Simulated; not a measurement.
# Hf2Te: the cost of one run

Computed with an electronic-structure code (DFT PBE, scalar-relativistic, plane waves, PAW, unless a step's input says otherwise).

### 1 The starting structure

It takes space group P6/mmm (No. 191, hexagonal). The conventional cell has a = 5.180 Å, b = 5.180 Å, c = 3.281 Å, α = 90.00°, β = 90.00°, γ = 120.00°. Around Hf (site symmetry -6m2) lie 5 Hf at 2.99 to 3.28 Å and 6 Te at 3.41 Å. Te (site symmetry 6/mmm) has 2 Te at 3.28 Å and 12 Hf at 3.41 Å in its first shell of neighbours.

As a file:

```xyz
3
Lattice="5.1795 0.0000 0.0000 -2.5898 4.4856 0.0000 0.0000 0.0000 3.2806" Properties=species:S:1:pos:R:3 pbc="T T T"
Hf    0.0000    2.9904    1.6403
Hf    2.5898    1.4952    1.6403
Te    0.0000    0.0000    0.0000
```

The cell is invented: species swapped into a database cell of Li2Pt (P6/mmm, No. 191), with Hf on the Li sites and Te on the Pt sites. Lengths come from tabulated atomic sizes and are only a guess.

### 2 A first look at the guess

The input, input.yaml:

```yaml
crystal:
  lattice:
    - [5.17951968, 0.0, 0.0]
    - [-2.58975984, 4.48559562, 0.0]
    - [0.0, 0.0, 3.28060866]
  atoms:
    - { symbol: Hf, position: [0.33333333, 0.66666667, 0.5] }
    - { symbol: Hf, position: [0.66666667, 0.33333333, 0.5] }
    - { symbol: Te, position: [0.0, 0.0, 0.0] }
basis:
  ecutwfc: 420
kpoints:
  mp_grid: { grid: [6, 6, 6] }
hamiltonian:
  xc: pbe
scf:
  occupations: { method: gaussian, width: 0.1 }
  lower_state_search: "off"
output:
  forces: true
  stress: true
  eigenvalues: true
```

Command:

```
$ dft run input.yaml --threads 1 --pin off --max-ram 2560MiB --backend cpu --events-out ev --progress --plain --runs-dir out
```

**Question.** How long does this run take on 1 thread of Arm Neoverse V1, shared host, and how much memory does it need?

About 4.6 s, with a peak of 0.36 GiB.
